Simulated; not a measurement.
# CH3ClGeO: vertical spin-state energies

Which spin state of CH3ClGeO lies lowest at this geometry? The task is vertical spin-state energies, for CH3ClGeO. SMILES: C[O][Ge][Cl].

Computed with an electronic-structure code, driven from Python. Level of theory: MP2/6-31G*.

### 1 The structure

Bond lengths: C1–O2 1.378 Å, O2–Ge3 1.808 Å, Ge3–Cl4 2.062 Å, C1–H5 1.121 Å, C1–H6 1.169 Å, C1–H7 1.090 Å. Angles: C1–O2–Ge3 106.7°, O2–C1–H5 109.5°, O2–C1–H6 110.2°, O2–C1–H7 116.1°, H5–C1–H6 101.3°, H5–C1–H7 107.6°, H6–C1–H7 111.0°, O2–Ge3–Cl4 110.8°.

The script holds or builds the structure itself.

### 2 Script

File spin_ch3clgeo.py:

```python
# -*- coding: utf-8 -*-
import warnings

import dft


def main():
    warnings.simplefilter("ignore", dft.DeckWarning)

    ch3clgeo = (
        dft.Crystal.molecule()
        .atom("C", (0.5009, 0.6954, 0.1057))
        .atom("O", (0.1172, -0.2852, 0.9953))
        .atom("Ge", (-0.1565, -1.7869, 0.0271))
        .atom("Cl", (-2.0651, -1.8157, -0.754))
        .atom("H", (0.6126, 1.6705, 0.648))
        .atom("H", (-0.375, 0.9399, -0.6288))
        .atom("H", (1.4271, 0.5139, -0.4388))
    )

    calc = (
        ch3clgeo.calculation()
        .basis(gaussian="6-31G*")
        .correlation("MP2")
        .accuracy("medium")
    )
    found = {}
    for unpaired in [0, 2]:
        r = calc.spin("collinear", total=unpaired).run(threads=1).report
        s = unpaired / 2
        found[unpaired] = r["free_energy_ev"]
        print(f"2S+1 = {unpaired + 1}: E = {found[unpaired]:.5f} eV, <S^2> = {abs(r['mean_field']['state']['spin_squared']):.3f} (pure state {s * (s + 1):.2f})")
    lowest = min(found, key=found.get)
    for unpaired, e in found.items():
        print(f"multiplicity {unpaired + 1}: {(e - found[lowest]):.3f} eV above the lowest")


if __name__ == "__main__":
    main()
```

### 3 Launch

Run with:

```
$ python spin_ch3clgeo.py
```

What it wrote:

```text
2S+1 = 1: E = -72103.19725 eV, <S^2> = 0.000 (pure state 0.00)
2S+1 = 3: E = -72100.91591 eV, <S^2> = 2.010 (pure state 2.00)
multiplicity 1: 0.000 eV above the lowest
multiplicity 3: 2.281 eV above the lowest
```

Wall time 8.2 s (1 thread of Arm Neoverse V2, shared host); peak memory 0.31 GiB.

### 4 The engine's runs

The 2 runs, in the order started:

| run | 2S+1 | energy from run 1 (eV) | <S²> | iterations in all | CPU time (s) |
| --- | --- | --- | --- | --- | --- |
| 1 | 1 | 0.0000 | 0.00 | 34 | 5.1 |
| 2 | 3 | 2.2813 | 2.01 | 16 | 2.8 |

### 5 Outcome

| quantity | value |
| --- | --- |
| runs compared | 2 |
| lowest | run 1 (2S+1 = 1) |
| next above it by | 2.281 eV |

What this shows: In order: multiplicity 1 (+0.00 eV) and multiplicity 3 (+2.28 eV), all at the one geometry. The geometry is a force-field or estimated start, not a minimum of this method, and the basis set is short of its limit. All parts are taken at fixed geometry, without zero-point energy.
